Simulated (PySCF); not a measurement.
# C5H7BS: a tour of settings, part 2 of 2

PySCF 2.14.0. Atoms count from 0. The steps go on from the part before.

**6. Shielding tensors: PBE0/def2-SVPD**

Job settings and geometry (Å):

```
{"job": {"kind": "nmr", "xc": "PBE0", "basis": "def2-SVPD", "pop": false, "scf": {"max_cycle": 89}}, "charge": 0, "multiplicity": 1}
C     -4.645110    -0.607792     0.639466
B     -2.487841     1.048285     1.845001
C      0.293377     0.678625     1.159708
C      1.421715    -0.997448    -0.482126
C      4.060158    -0.781863    -0.639850
C      4.979162     1.075701     0.891925
S      2.634348     2.569886     2.535478
H     -3.998161    -2.145927    -0.556493
H     -5.875377     0.588132    -0.501657
H     -5.856038    -1.410908     2.097951
H     -3.021808     2.634068     3.300838
H      0.356917    -2.355859    -1.555960
H      5.229562    -1.943026    -1.830733
H      6.907816     1.647231     1.143805
```

Method: GIAO PBE0/def2-SVPD NMR shielding, non-relativistic, gas phase.

The program printed:

```text
final grid: 116600 points
cycle   1  E = -613.5703840792  dE = -8.788e-02  |g| = 1.311e+00  |ddm| = 3.032e+00
cycle   2  E = -584.5703054627  dE =  2.900e+01  |g| = 5.835e+00  |ddm| = 6.629e+00
cycle   3  E = -606.9081383590  dE = -2.234e+01  |g| = 3.449e+00  |ddm| = 5.006e+00
cycle   4  E = -601.9039222061  dE =  5.004e+00  |g| = 4.452e+00  |ddm| = 4.423e+00
cycle   5  E = -605.2826454404  dE = -3.379e+00  |g| = 4.004e+00  |ddm| = 3.196e+00
cycle   6  E = -610.1663904454  dE = -4.884e+00  |g| = 2.767e+00  |ddm| = 2.750e+00
cycle   7  E = -609.4719450709  dE =  6.944e-01  |g| = 3.271e+00  |ddm| = 2.120e+00
cycle   8  E = -609.7076360401  dE = -2.357e-01  |g| = 3.154e+00  |ddm| = 1.495e+00
cycle   9  E = -609.7394302298  dE = -3.179e-02  |g| = 3.128e+00  |ddm| = 1.480e+00
cycle  10  E = -564.7657747476  dE =  4.497e+01  |g| = 9.462e+00  |ddm| = 1.012e+01
cycle  11  E = -598.1922727133  dE = -3.343e+01  |g| = 3.846e+00  |ddm| = 7.222e+00
cycle  12  E = -612.8843348590  dE = -1.469e+01  |g| = 1.808e+00  |ddm| = 6.226e+00
cycle  13  E = -597.3645879113  dE =  1.552e+01  |g| = 4.477e+00  |ddm| = 5.543e+00
cycle  14  E = -610.5160955979  dE = -1.315e+01  |g| = 2.895e+00  |ddm| = 4.095e+00
cycle  15  E = -610.9829425166  dE = -4.668e-01  |g| = 2.477e+00  |ddm| = 3.615e+00
cycle  16  E = -606.7212297088  dE =  4.262e+00  |g| = 3.161e+00  |ddm| = 4.056e+00
cycle  17  E = -613.1950999622  dE = -6.474e+00  |g| = 1.659e+00  |ddm| = 2.584e+00
cycle  18  E = -614.1723776740  dE = -9.773e-01  |g| = 1.035e+00  |ddm| = 2.067e+00
cycle  19  E = -614.3611730739  dE = -1.888e-01  |g| = 8.957e-01  |ddm| = 2.098e+00
cycle  20  E = -611.7019929027  dE =  2.659e+00  |g| = 2.476e+00  |ddm| = 2.824e+00
cycle  21  E = -614.3056579776  dE = -2.604e+00  |g| = 1.213e+00  |ddm| = 1.947e+00
cycle  22  E = -613.6981836596  dE =  6.075e-01  |g| = 1.414e+00  |ddm| = 2.141e+00
cycle  23  E = -614.5613523649  dE = -8.632e-01  |g| = 7.948e-01  |ddm| = 1.976e+00
cycle  24  E = -614.6928525127  dE = -1.315e-01  |g| = 6.068e-01  |ddm| = 5.864e-01
cycle  25  E = -614.7214815330  dE = -2.863e-02  |g| = 5.139e-01  |ddm| = 2.998e-01
cycle  26  E = -614.4057775809  dE =  3.157e-01  |g| = 1.028e+00  |ddm| = 1.089e+00
cycle  27  E = -614.2415569189  dE =  1.642e-01  |g| = 9.729e-01  |ddm| = 2.128e+00
cycle  28  E = -614.7549763507  dE = -5.134e-01  |g| = 3.923e-01  |ddm| = 2.035e+00
cycle  29  E = -614.8274888001  dE = -7.251e-02  |g| = 2.357e-01  |ddm| = 6.783e-01
cycle  30  E = -614.8231207406  dE =  4.368e-03  |g| = 2.586e-01  |ddm| = 6.500e-01
cycle  31  E = -614.8482757088  dE = -2.515e-02  |g| = 1.121e-01  |ddm| = 3.619e-01
cycle  32  E = -614.8507105838  dE = -2.435e-03  |g| = 9.060e-02  |ddm| = 1.987e-01
cycle  33  E = -614.8539855881  dE = -3.275e-03  |g| = 3.564e-02  |ddm| = 1.386e-01
cycle  34  E = -614.8545820503  dE = -5.965e-04  |g| = 2.626e-02  |ddm| = 5.461e-02
cycle  35  E = -614.8548681439  dE = -2.861e-04  |g| = 2.960e-02  |ddm| = 8.895e-02
cycle  36  E = -614.8551182901  dE = -2.501e-04  |g| = 2.314e-02  |ddm| = 2.061e-02
cycle  37  E = -614.8566628810  dE = -1.545e-03  |g| = 4.073e-02  |ddm| = 3.556e-01
cycle  38  E = -614.8571346986  dE = -4.718e-04  |g| = 2.811e-02  |ddm| = 4.353e-02
cycle  39  E = -614.8580186247  dE = -8.839e-04  |g| = 3.075e-02  |ddm| = 1.709e-01
cycle  40  E = -614.8572257662  dE =  7.929e-04  |g| = 2.122e-02  |ddm| = 1.916e-01
cycle  41  E = -614.8568310267  dE =  3.947e-04  |g| = 3.149e-02  |ddm| = 5.220e-02
cycle  42  E = -614.8569581401  dE = -1.271e-04  |g| = 2.344e-02  |ddm| = 5.651e-02
cycle  43  E = -614.8576562640  dE = -6.981e-04  |g| = 3.101e-02  |ddm| = 1.649e-01
cycle  44  E = -614.8577926471  dE = -1.364e-04  |g| = 2.606e-02  |ddm| = 2.969e-02
cycle  45  E = -614.8584447322  dE = -6.521e-04  |g| = 3.344e-02  |ddm| = 1.902e-01
cycle  46  E = -614.8589606428  dE = -5.159e-04  |g| = 3.393e-02  |ddm| = 9.632e-02
cycle  47  E = -614.8577482286  dE =  1.212e-03  |g| = 2.638e-02  |ddm| = 2.761e-01
cycle  48  E = -614.8584632261  dE = -7.150e-04  |g| = 2.902e-02  |ddm| = 1.408e-01
cycle  49  E = -614.8588132712  dE = -3.500e-04  |g| = 3.533e-02  |ddm| = 1.141e-01
cycle  50  E = -614.8583595595  dE =  4.537e-04  |g| = 5.773e-02  |ddm| = 1.436e-01
cycle  51  E = -614.8580505885  dE =  3.090e-04  |g| = 4.749e-02  |ddm| = 1.886e-01
cycle  52  E = -614.8585355998  dE = -4.850e-04  |g| = 2.090e-02  |ddm| = 1.094e-01
cycle  53  E = -614.8587125125  dE = -1.769e-04  |g| = 2.333e-02  |ddm| = 4.740e-02
cycle  54  E = -614.8586811684  dE =  3.134e-05  |g| = 2.300e-02  |ddm| = 1.725e-02
cycle  55  E = -614.8590879912  dE = -4.068e-04  |g| = 2.817e-02  |ddm| = 1.190e-01
cycle  56  E = -614.8594875743  dE = -3.996e-04  |g| = 2.354e-02  |ddm| = 8.686e-02
cycle  57  E = -614.8595586206  dE = -7.105e-05  |g| = 2.333e-02  |ddm| = 5.008e-02
cycle  58  E = -614.8598875793  dE = -3.290e-04  |g| = 2.399e-02  |ddm| = 8.874e-02
cycle  59  E = -614.8602436974  dE = -3.561e-04  |g| = 3.276e-02  |ddm| = 1.891e-01
cycle  60  E = -614.8605882715  dE = -3.446e-04  |g| = 2.225e-02  |ddm| = 6.059e-02
cycle  61  E = -614.8607908725  dE = -2.026e-04  |g| = 1.241e-02  |ddm| = 3.398e-02
cycle  62  E = -614.8610135939  dE = -2.227e-04  |g| = 9.706e-03  |ddm| = 1.027e-01
cycle  63  E = -614.8610090992  dE =  4.495e-06  |g| = 1.020e-02  |ddm| = 1.812e-02
cycle  64  E = -614.8611961952  dE = -1.871e-04  |g| = 1.003e-02  |ddm| = 1.715e-01
cycle  65  E = -614.8612170162  dE = -2.082e-05  |g| = 4.656e-03  |ddm| = 3.202e-02
cycle  66  E = -614.8612271521  dE = -1.014e-05  |g| = 4.837e-03  |ddm| = 1.304e-02
cycle  67  E = -614.8612503297  dE = -2.318e-05  |g| = 3.342e-03  |ddm| = 2.599e-02
cycle  68  E = -614.8612814786  dE = -3.115e-05  |g| = 2.191e-03  |ddm| = 7.865e-02
cycle  69  E = -614.8612841049  dE = -2.626e-06  |g| = 1.587e-03  |ddm| = 5.016e-03
cycle  70  E = -614.8612883023  dE = -4.197e-06  |g| = 7.866e-04  |ddm| = 2.545e-02
cycle  71  E = -614.8612895575  dE = -1.255e-06  |g| = 5.084e-04  |ddm| = 5.728e-03
cycle  72  E = -614.8612895046  dE =  5.292e-08  |g| = 7.003e-04  |ddm| = 7.352e-03
cycle  73  E = -614.8612898500  dE = -3.454e-07  |g| = 4.200e-04  |ddm| = 1.699e-03
cycle  74  E = -614.8612902041  dE = -3.541e-07  |g| = 2.956e-04  |ddm| = 4.828e-03
cycle  75  E = -614.8612902322  dE = -2.811e-08  |g| = 2.682e-04  |ddm| = 7.320e-04
cycle  76  E = -614.8612901509  dE =  8.129e-08  |g| = 4.521e-04  |ddm| = 1.936e-03
cycle  77  E = -614.8612902657  dE = -1.148e-07  |g| = 1.824e-04  |ddm| = 9.669e-04
cycle  78  E = -614.8612902914  dE = -2.573e-08  |g| = 2.021e-04  |ddm| = 1.697e-03
cycle  79  E = -614.8612903130  dE = -2.156e-08  |g| = 7.917e-05  |ddm| = 5.458e-04
cycle  80  E = -614.8612903305  dE = -1.756e-08  |g| = 4.737e-05  |ddm| = 1.349e-03
cycle  81  E = -614.8612903360  dE = -5.484e-09  |g| = 3.819e-05  |ddm| = 5.193e-04
cycle  82  E = -614.8612903340  dE =  2.059e-09  |g| = 6.845e-05  |ddm| = 3.366e-04
cycle  83  E = -614.8612903375  dE = -3.560e-09  |g| = 3.192e-05  |ddm| = 2.225e-04
cycle  84  E = -614.8612903387  dE = -1.141e-09  |g| = 2.701e-05  |ddm| = 3.908e-04
cycle  85  E = -614.8612903390  dE = -3.115e-10  |g| = 2.484e-05  |ddm| = 1.126e-04
converged SCF energy = -614.8612903390

GIAO shielding tensors (ppm)
atom      isotropic    diamagn.    paramagn.     s11        s22        s33       span
  0 C     -321.968     250.971    -572.939   -430.424   -330.654   -204.826    225.597
  1 B      104.444     199.636     -95.193   -269.590    -27.052    609.974    879.564
  2 C    -5724.039     256.561   -5980.600 -15149.863  -1889.598   -132.655  15017.208
  3 C     -414.220     257.324    -671.544  -5602.044   1577.281   2782.103   8384.147
  4 C      145.675     257.394    -111.719  -2502.429   -496.670   3436.125   5938.554
  5 C     -777.216     256.796   -1034.013  -6486.858  -1504.016   5659.226  12146.085
  6 S    73199.464    1052.637   72146.826  -2211.095  30976.540 190832.945 193044.040
  7 H       17.238      20.036      -2.797     13.219     14.495     24.001     10.782
  8 H       18.188      16.793       1.396     13.650     18.689     22.226      8.576
  9 H       17.700      15.298       2.402     12.797     18.972     21.331      8.534
 10 H       13.358      19.322      -5.964      3.201     12.894     23.979     20.778
 11 H        4.720      20.326     -15.606    -60.620     17.389     57.391    118.011
 12 H       25.392      17.335       8.057    -15.631     20.560     71.247     86.879
 13 H        0.325      16.407     -16.082    -57.897     -7.552     66.423    124.320
```

Wall time 74 s (1 thread of Intel Xeon Platinum 8488C, shared host); peak memory 0.91 GiB.

It converged, yet the result is unsound: all coordinates were scaled by 1.89, as when Å and bohr are mixed up. Its HOMO lies at -6.54 eV, against -8.87 eV in step 4 (wB97X-D/cc-pVDZ), a different level, so the two don't compare directly.

**7. Comparing the runs: electronic excitations**

Excitations and ground-state properties, with basis size and wall time:

| run | lowest singlet (eV) | brightest (eV) | f | gap (eV) | α (Å³) | μ (D) | functions | time |
| --- | --- | --- | --- | --- | --- | --- | --- | --- |
| PBE/def2-SVPD | 4.44 | 4.71 | 0.258 | 3.73 | 14.10 | 1.61 | 203 | 37 s |
| PBE0/pcSseg-1 in chloroform | 4.79 | 4.79 | 0.297 | 5.51 | 15.19 | 1.90 | 161 | 16 s |

**8. Comparing the runs: NMR shifts**

Shifts (ppm) of some atoms, chosen among heavy atoms and hydrogens apart, with basis size and wall time:

| run | C2 | C5 | C3 | C4 | C0 | H13 | H10 | functions | time |
| --- | --- | --- | --- | --- | --- | --- | --- | --- | --- |
| wB97X-D/cc-pVDZ | 151.6 | 146.4 | 139.1 | 125.6 | 9.5 | 8.01 | 7.03 | 137 | 18 s |
| KT3/def2-SVP | 139.6 | 131.4 | 124.5 | 114.7 | 8.8 | 7.50 | 6.72 | 137 | 25 s |

**9. Outcome**

What follows sums up all 2 parts.

| quantity | value |
| --- | --- |
| lowest singlet (PBE/def2-SVPD) | 4.44 eV (279 nm), f = 0.048 |
| brightest single state of those computed | state 2, 4.71 eV, f = 0.258 |
| 13C shifts against TMS (wB97X-D/cc-pVDZ) | 151.6, 146.4, 139.1, 125.6, 9.5 ppm |
| 1H shifts against TMS (wB97X-D/cc-pVDZ, means over atoms taken as alike) | 8.14, 8.01, 7.30, 7.03, 1.16 ppm |
| shieldings of B, S (wB97X-D/cc-pVDZ) | B1 53.1, S6 297.8 ppm |
| range of the lowest singlet | 4.44 to 4.79 eV |
| range of the shift of C5 | 131.4 to 146.4 ppm |
| property runs in this session | 5, of which 0 failed and 1 gave unsound results |

**Reading.** Single values in the summary come from the first sound run of each kind (PBE/def2-SVPD; wB97X-D/cc-pVDZ), which need not be the best level. The lowest singlet, at 4.44 eV, is HOMO−1→LUMO 0.91 and is weak; of the 25 states computed, the strongest absorption comes from state 2 at 4.71 eV. At wB97X-D/cc-pVDZ: Shielding is most anisotropic at S6 (span 279 ppm, paramagnetic term -762 ppm). NICS(1)zz of -28 ppm above the planar ring from C2 marks a diatropic (aromatic) ring current. The lowest singlet runs from 4.44 eV (PBE/def2-SVPD) to 4.79 eV (PBE0/pcSseg-1 in chloroform), while the orbital gap spans 3.73 to 5.51 eV. The lowest state need not be the same one in every run. The runs solved for a few states only, so the brightest column depends on that window. Among the atoms with a shift in every run: In ppm, C5 moves most: its shift spreads over 15.1 ppm, from 131.4 (KT3/def2-SVP) to 146.4 (wB97X-D/cc-pVDZ). Part of that comes from the computed reference.
